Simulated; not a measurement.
# KNb3O: from a guess to a relaxed structure

Aim: relax a trial structure of KNb3O and see where it ends.

Computed with an electronic-structure code (DFT PBE, scalar-relativistic, plane waves, PAW, unless a step's input says otherwise).

1 further run of the same task is left out (set aside as unsound or not needed).

## (1) Starting point

Symmetry: P6/mmm, No. 191, hexagonal system. The conventional cell has a = 5.371 Å, b = 5.371 Å, c = 4.485 Å, α = 90.00°, β = 90.00°, γ = 120.00°. Around K (site symmetry 6/mmm) lie 2 O at 2.24 Å. Around Nb (site symmetry mmm) lie 4 Nb at 2.69 Å and 2 K at 2.69 Å. O (site symmetry 6/mmm) is surrounded by 2 K at 2.24 Å.

As a file:

```
K Nb O
1.0
     5.37083    0.00000    0.00000
    -2.68542    4.65128    0.00000
     0.00000    0.00000    4.48461
K Nb O
1 3 1
Cartesian
  0.0000 0.0000 2.2423
  2.6854 0.0000 2.2423
  -1.3427 2.3256 2.2423
  1.3427 2.3256 2.2423
  0.0000 0.0000 0.0000
```

A structure generator made this guess: random cell by space group and Wyckoff sites (P6/mmm, No. 191). Its size is a rough estimate.

## (2) Probe: one point on a coarse mesh

Contents of input.yaml:

```yaml
crystal:
  lattice:
    - [5.37083258, 0.0, 0.0]
    - [-2.68541629, 4.65127745, 0.0]
    - [0.0, 0.0, 4.48461486]
  atoms:
    - { symbol: K, position: [0.0, 0.0, 0.5] }
    - { symbol: Nb, position: [0.5, 0.0, 0.5] }
    - { symbol: Nb, position: [0.0, 0.5, 0.5] }
    - { symbol: Nb, position: [0.5, 0.5, 0.5] }
    - { symbol: O, position: [0.0, 0.0, 0.0] }
basis:
  ecutwfc: 420
kpoints:
  mp_grid: { grid: [6, 6, 4] }
hamiltonian:
  xc: pbe
scf:
  occupations: { method: gaussian, width: 0.1 }
  lower_state_search: "off"
output:
  forces: true
  stress: true
  eigenvalues: true
```

Command:

```console
$ dft run input.yaml --threads 1 --pin off --max-ram 2560MiB --backend cpu --events-out ev --progress --plain --runs-dir out
```

The log of the run, shortened:

```text
Warning: RAYON_NUM_THREADS=1 ignored (pool sized by the plan → 1); use --threads N
[...]
Pseudopotentials: kind: paw
Pseudopotential: K, paw, valence charge 9, recommended cutoff 420 eV (normal), K.paw
Pseudopotential: Nb, paw, valence charge 13, recommended cutoff 420 eV (normal), Nb.paw
Pseudopotential: O, paw, valence charge 6, recommended cutoff 420 eV (normal), O.paw
Functional definition: PBE
[...]
Crystal: 5 atoms, lattice volume = 112.031 Å³
Basis set: ecut = 420 eV, 2205 PW (Γ), exchange–correlation on 72×72×60 points (8 copies of the dense FFT grid, shifted against one another)
Bands: 33, of which v1, the nominal top of the filled ones, is band 27 counted from 1 (26 counted from 0)
Symmetry: 24 space group operations
Space group: P6/mmm (ITA 191), of the structure as read, at distance tolerance 4.8e-5 Å
k-points: 21 of 144
[...]
SCF iter   1: F=—  HF=-15748.139155 eV  |F-HF|=—  |Δ(HF+E_count)|=         —  Δρ=1.56e-2  dr2=3.06e-1  ethr=1.77e-3  ⟨swp⟩=5.6  Hψ=2703  notcnv=0
[...]
SCF iter   8: F=-15748.094090 eV  HF=-15748.094090 eV  |F-HF|=1.00e-8  |Δ(HF+E_count)|=   3.26e-8  Δρ=5.04e-6  dr2=4.18e-8  ethr=1.85e-10  ⟨swp⟩=7.0  Hψ=2410  notcnv=0
[...]
SCF converged after 8 iterations
Free energy (F): -15748.094090 eV
[...]
E sigma→0 (E₀):  -15748.074427 eV
Entropy (-TS):   -0.039325 eV (-7.865 meV/atom)
Fermi energy:    9.723231 eV
[...]
--- Forces (eV/Å), atoms counted from 1 ---
  atom   1  K      0.00000000     0.00000000     0.00000000
  atom   2  Nb    -0.00000000     0.00000000     0.00000000
  atom   3  Nb    -0.00000000    -0.00000000     0.00000000
  atom   4  Nb     0.00000000    -0.00000000     0.00000000
  atom   5  O      0.00000000     0.00000000     0.00000000
[...]
--- Stress (GPa, compression-positive) ---
        9.940341       0.000000       0.000000
        0.000000       9.940341       0.000000
        0.000000       0.000000      -1.981973
  P = ⅓ Tr σ = 5.9662 GPa (59.662 kbar)
--- Band table (eV; the first three rows and the last of 21) ---
[...]
```

It took 2.2 s on 1 thread of Intel Xeon 6975P-C (Granite Rapids), shared host; peak memory 0.43 GiB.

The probe gives pressure 6.0 GPa, largest force 0.00 eV/Å, gap on this mesh none (metal). A guess like this is first relaxed loosely on the coarse mesh.

## (3) Rough relaxation on the coarse mesh

Edit input.yaml of step 2 so:

```diff
@@ -24 +24,6 @@
   eigenvalues: true
+relax:
+  adjacent_minimum: "off"
+  f_tol: 0.04
+  max_steps: 70
+  cell: { stress_tol: 0.4 }
```

Command:

```console
$ dft run input.yaml --threads 1 --pin off --max-ram 2560MiB --backend cpu --events-out ev --progress --plain --runs-dir out
```

The log of the run:

```text
Warning: RAYON_NUM_THREADS=1 ignored (pool sized by the plan → 1); use --threads N
Engine: dft, x86_64-unknown-linux-gnu
[... 5 set-up lines as earlier in the session ...]
  parameter kappa = 0.804
  parameter beta = 0.06672455060314922
  exchange = pbe_x(kappa = kappa, mu = beta*pi^2/3)
  correlation = pbe_c(beta = beta)
Crystal: 5 atoms, lattice volume = 112.031 Å³
Basis set: ecut = 420 eV, 2205 PW (Γ), exchange–correlation on 72×72×60 points (8 copies of the dense FFT grid, shifted against one another)
Bands: 33, of which v1, the nominal top of the filled ones, is band 27 counted from 1 (26 counted from 0)
[... 2 set-up lines as earlier in the session ...]
k-points: 21 of 144
Non-local potential: K, projectors of the file, l = 0: 3, l = 1: 2, l = 2: 2
Non-local potential: Nb, projectors of the file, l = 0: 3, l = 1: 2, l = 2: 2, l = 3: 1
Non-local potential: O, projectors of the file, l = 0: 2, l = 1: 2, l = 2: 1
PAW form: soft (Blöchl's): semilocal exchange-correlation on the pseudo side does not see the compensation charge
PAW one-centre angular grid: K, 110 points (default); XC on 64 Gauss nodes
PAW one-centre angular grid: Nb, 590 points (default); XC on 64 Gauss nodes
PAW one-centre angular grid: O, 110 points (default); XC on 64 Gauss nodes
Initial density: superposition of atomic densities (neutral atoms: chi_scale 0, normalization atom), corrected by the library's trained network
Initial wavefunctions: pseudopotential atomic-orbital guess
Functional: x = pbe(κ = 0.804, μ = 0.2195149727645171), c = pbe(β = 0.06672455060314922)
SCF iter   1: F=—  HF=-15748.139155 eV  |F-HF|=—  |Δ(HF+E_count)|=         —  Δρ=1.56e-2  dr2=3.06e-1  ethr=1.77e-3  ⟨swp⟩=5.6  Hψ=2703  notcnv=0
preconditioner: auto → Kerker (q_TF=auto, 2.416 Å⁻¹)  [metal: Δε(μ)=0.017 eV  Ē_g=6.179 eV  σ=0.100 eV  W_gap=0.10  n_scr=26 (ndim 8)  ℏωp=18.6 eV  f_vac=0.002  D(μ)=7.32/eV (n_scr^D=70)]
SCF iter   2: F=—  HF=-15748.101285 eV  |F-HF|=—  |Δ(HF+E_count)|=   3.79e-2  Δρ=7.24e-3  dr2=7.27e-2  ethr=5.67e-4  ⟨swp⟩=1.1  Hψ=864  notcnv=0
SCF iter   3: F=—  HF=-15748.093160 eV  |F-HF|=—  |Δ(HF+E_count)|=   8.13e-3  Δρ=1.18e-3  dr2=8.66e-4  ethr=1.35e-4  ⟨swp⟩=2.0  Hψ=794  notcnv=0
SCF iter   4: F=—  HF=-15748.093775 eV  |F-HF|=—  |Δ(HF+E_count)|=   6.16e-4  Δρ=3.22e-4  dr2=1.71e-4  ethr=1.60e-6  ⟨swp⟩=2.4  Hψ=1037  notcnv=0
SCF iter   5: F=—  HF=-15748.093868 eV  |F-HF|=—  |Δ(HF+E_count)|=   9.25e-5  Δρ=1.15e-4  dr2=2.63e-5  ethr=3.16e-7  ⟨swp⟩=2.0  Hψ=857  notcnv=0
SCF iter   6: F=—  HF=-15748.094090 eV  |F-HF|=—  |Δ(HF+E_count)|=   2.22e-4  Δρ=4.13e-5  dr2=4.51e-6  ethr=4.87e-8  ⟨swp⟩=2.0  Hψ=988  notcnv=0  defer=1
SCF iter   7: F=—  HF=-15748.094090 eV  |F-HF|=—  |Δ(HF+E_count)|=   7.24e-8  Δρ=1.55e-5  dr2=5.26e-7  ethr=8.35e-9  ⟨swp⟩=2.0  Hψ=841  notcnv=0  defer=2
SCF iter   8: F=-15748.094090 eV  HF=-15748.094090 eV  |F-HF|=9.90e-9  |Δ(HF+E_count)|=   3.26e-8  Δρ=5.04e-6  dr2=4.16e-8  ethr=1.85e-10  ⟨swp⟩=7.0  Hψ=2410  notcnv=0
SCF 1 converged in 8 iterations: F = -15748.094090 eV  dr2 = 4.16e-8
relax step   1: F+E_penalty+E_count = -15748.09408975 eV  Δ(F+E_penalty+E_count) = +0.000e0 eV  max|allowed force component| = 5.788e-30 eV/Å  Δτ_max = 0.0000 Å  P = +5.966 GPa  Ω = 112.031 Å³  (8 SCF iters, dr2 threshold 1.00e-7 eV, accepted)
Crystal: 5 atoms, lattice volume = 121.691 Å³
Basis set: ecut = 420 eV, 2379 PW (Γ), exchange–correlation on 72×72×60 points (8 copies of the dense FFT grid, shifted against one another)
Initial density: handed on by an earlier stage of this run
Initial wavefunctions: those handed on with the density
SCF iter   1: F=—  HF=-15748.615701 eV  |F-HF|=—  |Δ(HF+E_count)|=         —  Δρ=2.91e-2  dr2=2.01e0  ethr=3.10e-3  ⟨swp⟩=9.0  Hψ=3020  notcnv=0
preconditioner: auto → Kerker (q_TF=auto, 2.383 Å⁻¹)  [metal: Δε(μ)=0.005 eV  Ē_g=5.923 eV  σ=0.100 eV  W_gap=0.03  n_scr=26 (ndim 8)  ℏωp=17.8 eV  f_vac=0.000  D(μ)=12.06/eV (n_scr^D=148)]
SCF iter   2: F=—  HF=-15748.469879 eV  |F-HF|=—  |Δ(HF+E_count)|=   1.46e-1  Δρ=8.28e-3  dr2=1.96e-1  ethr=3.10e-3  ⟨swp⟩=1.1  Hψ=863  notcnv=0
SCF iter   3: F=—  HF=-15748.449890 eV  |F-HF|=—  |Δ(HF+E_count)|=   2.00e-2  Δρ=5.39e-3  dr2=3.92e-2  ethr=3.64e-4  ⟨swp⟩=1.2  Hψ=690  notcnv=0
SCF iter   4: F=—  HF=-15748.449169 eV  |F-HF|=—  |Δ(HF+E_count)|=   7.21e-4  Δρ=5.47e-3  dr2=5.66e-2  ethr=7.27e-5  ⟨swp⟩=1.9  Hψ=758  notcnv=0
SCF iter   5: F=—  HF=-15748.446784 eV  |F-HF|=—  |Δ(HF+E_count)|=   2.39e-3  Δρ=2.63e-3  dr2=1.72e-2  ethr=7.27e-5  ⟨swp⟩=1.0  Hψ=767  notcnv=0  defer=6
SCF iter   6: F=—  HF=-15748.445862 eV  |F-HF|=—  |Δ(HF+E_count)|=   9.22e-4  Δρ=6.09e-4  dr2=9.68e-4  ethr=3.18e-5  ⟨swp⟩=1.0  Hψ=687  notcnv=0  defer=7
SCF iter   7: F=—  HF=-15748.445818 eV  |F-HF|=—  |Δ(HF+E_count)|=   4.35e-5  Δρ=4.37e-5  dr2=5.05e-6  ethr=1.79e-6  ⟨swp⟩=1.0  Hψ=696  notcnv=0  defer=8
SCF iter   8: F=—  HF=-15748.445854 eV  |F-HF|=—  |Δ(HF+E_count)|=   3.61e-5  Δρ=2.78e-5  dr2=5.74e-7  ethr=9.35e-9  ⟨swp⟩=2.0  Hψ=1001  notcnv=0  defer=11
SCF iter   9: F=-15748.445855 eV  HF=-15748.445855 eV  |F-HF|=3.35e-9  |Δ(HF+E_count)|=   1.21e-7  Δρ=4.58e-6  dr2=1.52e-8  ethr=9.26e-10  ⟨swp⟩=7.4  Hψ=2352  notcnv=0
the search or the solves at the SCF's close seem to have found levels that the self-consistency loop had missed (the run counts 1). By its estimate they hold under 1e-12 electrons; where the run keeps them, the occupations were computed again with them
SCF 2 converged in 9 iterations: F = -15748.445855 eV  dr2 = 1.52e-8
relax step   2: F+E_penalty+E_count = -15748.44585452 eV  Δ(F+E_penalty+E_count) = -3.518e-1 eV  max|allowed force component| = 7.584e-29 eV/Å  Δτ_max = 0.0000 Å  P = -0.271 GPa  Ω = 121.691 Å³  energy of the carried Pulay correction = -6.039e-3 eV  (9 SCF iters, dr2 threshold 5.00e-7 eV, accepted)
Crystal: 5 atoms, lattice volume = 120.219 Å³
Basis set: ecut = 420 eV, 2343 PW (Γ), exchange–correlation on 72×72×60 points (8 copies of the dense FFT grid, shifted against one another)
iter 1 solved again at ethr=4.57e-5 eV; its pass at ethr=3.10e-3 eV (dr2=2.47e-2 eV) is discarded
SCF iter   1: F=—  HF=-15748.471557 eV  |F-HF|=—  |Δ(HF+E_count)|=         —  Δρ=6.39e-3  dr2=2.39e-2  ethr=4.57e-5  ⟨swp⟩=1.5  Hψ=3310  notcnv=0
preconditioner: auto → Kerker (q_TF=auto, 2.388 Å⁻¹)  [metal: Δε(μ)=0.026 eV  Ē_g=5.831 eV  σ=0.100 eV  W_gap=0.15  n_scr=26 (ndim 8)  ℏωp=17.9 eV  f_vac=0.000  D(μ)=11.66/eV (n_scr^D=148)]
SCF iter   2: F=—  HF=-15748.468002 eV  |F-HF|=—  |Δ(HF+E_count)|=   3.55e-3  Δρ=1.60e-3  dr2=3.22e-3  ethr=4.44e-5  ⟨swp⟩=1.0  Hψ=693  notcnv=0
SCF iter   3: F=—  HF=-15748.467495 eV  |F-HF|=—  |Δ(HF+E_count)|=   5.07e-4  Δρ=6.41e-4  dr2=1.01e-3  ethr=5.96e-6  ⟨swp⟩=1.0  Hψ=693  notcnv=0
SCF iter   4: F=—  HF=-15748.467355 eV  |F-HF|=—  |Δ(HF+E_count)|=   1.40e-4  Δρ=1.61e-4  dr2=7.53e-5  ethr=1.87e-6  ⟨swp⟩=1.6  Hψ=715  notcnv=0
SCF iter   5: F=—  HF=-15748.467244 eV  |F-HF|=—  |Δ(HF+E_count)|=   1.11e-4  Δρ=5.42e-5  dr2=5.61e-6  ethr=1.39e-7  ⟨swp⟩=2.0  Hψ=935  notcnv=0
SCF iter   6: F=-15748.467245 eV  HF=-15748.467245 eV  |F-HF|=1.28e-7  |Δ(HF+E_count)|=   7.03e-7  Δρ=1.60e-5  dr2=3.25e-7  ethr=9.26e-10  ⟨swp⟩=3.4  Hψ=2617  notcnv=0
SCF 3 converged in 6 iterations: F = -15748.467245 eV  dr2 = 3.25e-7
relax step   3: F+E_penalty+E_count = -15748.46724481 eV  Δ(F+E_penalty+E_count) = -2.139e-2 eV  max|allowed force component| = 9.088e-29 eV/Å  Δτ_max = 0.0000 Å  P = -0.302 GPa  Ω = 120.219 Å³  energy of the carried Pulay correction = -4.835e-3 eV  (6 SCF iters, dr2 threshold 5.00e-7 eV, accepted)
Crystal: 5 atoms, lattice volume = 118.356 Å³
Basis set: ecut = 420 eV, 2295 PW (Γ), exchange–correlation on 72×72×60 points (8 copies of the dense FFT grid, shifted against one another)
iter 1 solved again at ethr=4.80e-5 eV; its pass at ethr=3.10e-3 eV (dr2=2.59e-2 eV) is discarded
SCF iter   1: F=—  HF=-15748.477792 eV  |F-HF|=—  |Δ(HF+E_count)|=         —  Δρ=5.34e-3  dr2=2.51e-2  ethr=4.80e-5  ⟨swp⟩=1.2  Hψ=3272  notcnv=0
preconditioner: auto → Kerker (q_TF=auto, 2.394 Å⁻¹)  [metal: Δε(μ)=0.021 eV  Ē_g=5.863 eV  σ=0.100 eV  W_gap=0.12  n_scr=26 (ndim 8)  ℏωp=18.1 eV  f_vac=0.000  D(μ)=10.80/eV (n_scr^D=136)]
SCF iter   2: F=—  HF=-15748.474918 eV  |F-HF|=—  |Δ(HF+E_count)|=   2.87e-3  Δρ=1.77e-3  dr2=4.29e-3  ethr=4.65e-5  ⟨swp⟩=1.0  Hψ=693  notcnv=0
SCF iter   3: F=—  HF=-15748.474329 eV  |F-HF|=—  |Δ(HF+E_count)|=   5.90e-4  Δρ=5.85e-4  dr2=5.20e-4  ethr=7.94e-6  ⟨swp⟩=1.0  Hψ=693  notcnv=0
SCF iter   4: F=—  HF=-15748.474267 eV  |F-HF|=—  |Δ(HF+E_count)|=   6.20e-5  Δρ=4.35e-4  dr2=2.51e-4  ethr=9.62e-7  ⟨swp⟩=2.0  Hψ=947  notcnv=0
SCF iter   5: F=—  HF=-15748.474071 eV  |F-HF|=—  |Δ(HF+E_count)|=   1.96e-4  Δρ=6.18e-5  dr2=4.23e-6  ethr=4.65e-7  ⟨swp⟩=1.2  Hψ=697  notcnv=0
SCF iter   6: F=-15748.474072 eV  HF=-15748.474072 eV  |F-HF|=9.04e-8  |Δ(HF+E_count)|=   9.83e-7  Δρ=2.00e-5  dr2=3.87e-7  ethr=9.26e-10  ⟨swp⟩=6.0  Hψ=2719  notcnv=0
SCF 4 converged in 6 iterations: F = -15748.474072 eV  dr2 = 3.87e-7
relax step   4: F+E_penalty+E_count = -15748.47407173 eV  Δ(F+E_penalty+E_count) = -6.827e-3 eV  max|allowed force component| = 7.258e-30 eV/Å  Δτ_max = 0.0000 Å  P = -0.010 GPa  Ω = 118.356 Å³  energy of the carried Pulay correction = -3.415e-3 eV  (6 SCF iters, dr2 threshold 5.00e-7 eV, accepted)
Basis set: ecut = 420 eV, 2295 PW (Γ), exchange–correlation on 80×80×60 points (8 copies of the dense FFT grid, shifted against one another)
Initial wavefunctions: pseudopotential atomic-orbital guess (no wavefunctions were taken with the density)
iter 1 solved again at ethr=1.49e-7 eV; its pass at ethr=3.10e-3 eV (dr2=8.05e-5 eV) is discarded
SCF iter   1: F=—  HF=-15748.484589 eV  |F-HF|=—  |Δ(HF+E_count)|=         —  Δρ=4.39e-4  dr2=6.28e-5  ethr=1.49e-7  ⟨swp⟩=3.2  Hψ=4481  notcnv=0
preconditioner: auto → Kerker (q_TF=auto, 2.394 Å⁻¹)  [metal: Δε(μ)=0.011 eV  Ē_g=5.882 eV  σ=0.100 eV  W_gap=0.06  n_scr=26 (ndim 8)  ℏωp=18.1 eV  f_vac=0.000  D(μ)=10.99/eV (n_scr^D=136)]
SCF iter   2: F=—  HF=-15748.484527 eV  |F-HF|=—  |Δ(HF+E_count)|=   6.13e-5  Δρ=2.06e-4  dr2=8.78e-6  ethr=1.16e-7  ⟨swp⟩=2.0  Hψ=911  notcnv=0
SCF iter   3: F=—  HF=-15748.484567 eV  |F-HF|=—  |Δ(HF+E_count)|=   4.00e-5  Δρ=3.30e-5  dr2=9.35e-7  ethr=1.63e-8  ⟨swp⟩=2.0  Hψ=981  notcnv=0
SCF iter   4: F=—  HF=-15748.484568 eV  |F-HF|=—  |Δ(HF+E_count)|=   6.95e-7  Δρ=1.00e-5  dr2=6.80e-8  ethr=1.73e-9  ⟨swp⟩=2.0  Hψ=858  notcnv=0
iter 5 did not close the SCF: its close was put off for the readings that it lacked (scf_convergence_deferred on its scf_iter line)
SCF iter   5: F=-15748.484568 eV  HF=-15748.484568 eV  |F-HF|=4.44e-10  |Δ(HF+E_count)|=  2.58e-10  Δρ=1.31e-6  dr2=3.00e-9  ethr=1.26e-10  ⟨swp⟩=1.0  Hψ=694  notcnv=0
SCF iter   6: F=-15748.484568 eV  HF=-15748.484568 eV  |F-HF|=1.73e-10  |Δ(HF+E_count)|=  3.64e-10  Δρ=6.37e-7  dr2=6.91e-10  ethr=5.55e-12  ⟨swp⟩=2.4  Hψ=2158  notcnv=0
SCF 5 converged in 6 iterations: F = -15748.484568 eV  dr2 = 6.91e-10
relax step   5: F+E_penalty+E_count = -15748.48456800 eV  Δ(F+E_penalty+E_count) = -1.050e-2 eV  max|allowed force component| = 9.335e-30 eV/Å  Δτ_max = 0.0000 Å  P = +0.108 GPa  Ω = 118.356 Å³  stress off target by 1.87e-1 GPa  SCF on the basis re-selected at this cell (its energy is not comparable with the rows above)  (6 SCF iters)
basis re-selected at this cell: Δ(F+E_penalty+E_count) = -1.050e-2 eV, ΔP = +0.118 GPa vs the last step (what re-selecting the basis moved, of the pressure what is left beyond the Pulay correction that the steps carried, after the strain that the cell walked since its last selection, with what the two solves' SCF thresholds leave and, on support functions, any second-order correction that the steps lacked; it is no measure of the basis error at this ecutwfc). The dense FFT grid was sized anew with the basis: this SCF ran on 40×40×30 points, the steps before it on 36×36×30, so part of this shift can come from that change (see relax.cell in the input reference). This SCF's stress stands 1.87e-1 GPa from its target on what of the cell is left free (relax.cell.stress_tol is 4.00e-1 GPa) and its largest allowed force component is 9.33e-30 eV/Å (relax.f_tol is 4.00e-2 eV/Å): within both
SCF converged after 6 iterations
Free energy (F): -15748.484568 eV
Harris-Foulkes:  -15748.484568 eV  (|F-HF|=1.73e-10)
Internal energy: -15748.429734 eV  (E = F + TS)
E sigma→0 (E₀):  -15748.457151 eV
Entropy (-TS):   -0.054834 eV (-10.967 meV/atom)
Fermi energy:    9.060011 eV
--- Per-component energies (eV) ---
  E_band       = -596.660583
  E_kinetic    = 1604.856006
  E_local      = -4318.681843  (includes V_loc(G=0)·N_el)
  E_nonlocal   = 431.970388
  E_hartree    = 1480.268403
  E_xc         = -726.544986
  E_vxc        = -885.952438  (∫ρ·V_xc dr)
  E_paw        = -10161.883013  (= ΣΔE_a)
  E_vpaw       = -389.392733  (= ΣTr[D̂ρ^β])
  E_aug_tail   = 0.002327  (compensation charges beyond the density's cutoff)
  E_ewald      = -4058.417016
  E_smearing   = -0.054834  (= −TS)
  E_closure    = 0.000000  (closes the sum)
  Σ components = -15748.484568   (vs F -15748.484568, Δ=0.00e0)
--- Forces (eV/Å), atoms counted from 1 ---
  atom   1  K      0.00000000    -0.00000000     0.00000000
  atom   2  Nb    -0.00000000     0.00000000     0.00000000
  atom   3  Nb     0.00000000    -0.00000000     0.00000000
  atom   4  Nb    -0.00000000    -0.00000000     0.00000000
  atom   5  O      0.00000000     0.00000000     0.00000000
  max |Σ_I F_I| component: 1.64e-29 eV/Å
--- Stress (GPa, compression-positive) ---
        0.186955       0.000000       0.000000
        0.000000       0.186955       0.000000
        0.000000       0.000000      -0.048849
  P = ⅓ Tr σ = 0.1084 GPa (1.084 kbar)
--- Band table (eV; the first three rows and the last of 21) ---
  k-point 0: bands = ["-46.0185", "-45.8438", "-45.8438", "-22.5921", "-22.3312", "-22.3312", "-22.2247", "-22.0601", "-22.0601", "-21.6953", "-21.3278", "-21.3278", "-20.1600", "-7.1553", "-4.0789", "-4.0789", "-3.9198", "5.0031", "6.6427", "6.6427", "7.0396", "7.4178", "7.4178", "7.4898", "7.7382", "8.4922", "8.4922", "9.1033", "9.7075", "9.7075", "10.7952", "10.7952", "11.3954"]
  k-point 1: bands = ["-46.0183", "-45.8436", "-45.8436", "-22.5913", "-22.3306", "-22.3306", "-22.2313", "-22.0650", "-22.0650", "-21.6950", "-21.3275", "-21.3275", "-20.1435", "-7.7569", "-4.0617", "-4.0617", "-2.8340", "5.2024", "6.6811", "6.6811", "6.7733", "6.7733", "7.1182", "7.2081", "7.9162", "8.1294", "8.9900", "8.9900", "10.2906", "10.2906", "10.8394", "10.8394", "11.3227"]
  k-point 2: bands = ["-46.0181", "-45.8435", "-45.8435", "-22.5906", "-22.3300", "-22.3300", "-22.2378", "-22.0698", "-22.0698", "-21.6948", "-21.3273", "-21.3273", "-20.1269", "-8.1863", "-4.0444", "-4.0444", "-1.8080", "5.3769", "6.3681", "6.3681", "6.7039", "6.7174", "6.7174", "6.8213", "7.4943", "9.1568", "9.2219", "9.2219", "10.2332", "10.7323", "10.7323", "11.2522", "11.4311"]
  k-point 20: bands = ["-45.9316", "-45.9316", "-45.8437", "-22.2948", "-22.1655", "-22.1655", "-22.1543", "-22.1543", "-22.0702", "-21.8303", "-21.8303", "-21.4602", "-20.0022", "-8.1913", "-4.2467", "-4.2467", "-1.8175", "6.6137", "6.6137", "6.7732", "7.7903", "7.7903", "7.8979", "8.0124", "8.0124", "8.4655", "9.5150", "9.5150", "9.9278", "10.0294", "10.0294", "10.3126", "10.3126"]
--- Relaxed structure (4 steps of the walk, 4 accepted, 1 SCFs on fresh bases) ---
  F+E_penalty+E_count = -15748.48456800 eV   max|allowed force component| = 9.335e-30 eV/Å   (the final SCF, on the basis selected at the relaxed cell)
  cell:  # Å, volume = 118.3560 Å³
    - [5.655899727297356, 0.0, 0.0]
    - [-2.827949863648678, 4.89815284509699, 0.0]
    - [0.0, 0.0, 4.272247009233013]
  atoms:
    - { symbol: K, position: [-3.2629822416773185e-35, -3.2090016610338295e-35, 0.5] }
    - { symbol: Nb, position: [0.5, -6.469761413374692e-38, 0.5] }
    - { symbol: Nb, position: [0.0, 0.5, 0.5] }
    - { symbol: Nb, position: [0.5, 0.5, 0.5] }
    - { symbol: O, position: [1.5270618278770594e-36, 3.659728372832264e-35, 0.0] }
```

Run time: 12 s. Hardware: 1 thread of Intel Xeon 6975P-C (Granite Rapids), shared host; peak memory 0.46 GiB.

The steps of the relaxation:

| step | energy from step 1 (eV/cell) | largest force component (eV/Å) | pressure (GPa) | volume (Å³) |
| --- | --- | --- | --- | --- |
| 1 | 0.0000 | 0.0000 | 5.97 | 112.03 |
| 2 | -0.3518 | 0.0000 | -0.27 | 121.69 |
| 3 | -0.3732 | 0.0000 | -0.30 | 120.22 |
| 4 | -0.3800 | 0.0000 | -0.01 | 118.36 |
| 5 | -0.3905 | 0.0000 | 0.11 | 118.36 |

Step 1 is the start. Step 5 repeats the geometry before it on a plane-wave basis chosen anew for that cell, so its energy need not be comparable with the rows above.

|  | before | after | change |
| --- | --- | --- | --- |
| a (Å) | 5.371 | 5.656 | +5.3 % |
| b (Å) | 5.371 | 5.656 | +5.3 % |
| c (Å) | 4.485 | 4.272 | -4.7 % |
| volume (Å³/atom) | 22.41 | 23.67 | +5.6 % |
| shortest distance (Å) | 2.242 | 2.136 | -4.7 % |
| space group (0.01 Å) | P6/mmm | P6/mmm | same |

The run keeps the 24 symmetry operations of the start, so it could not have lowered the symmetry.

(Continued in part 2 of 2.)
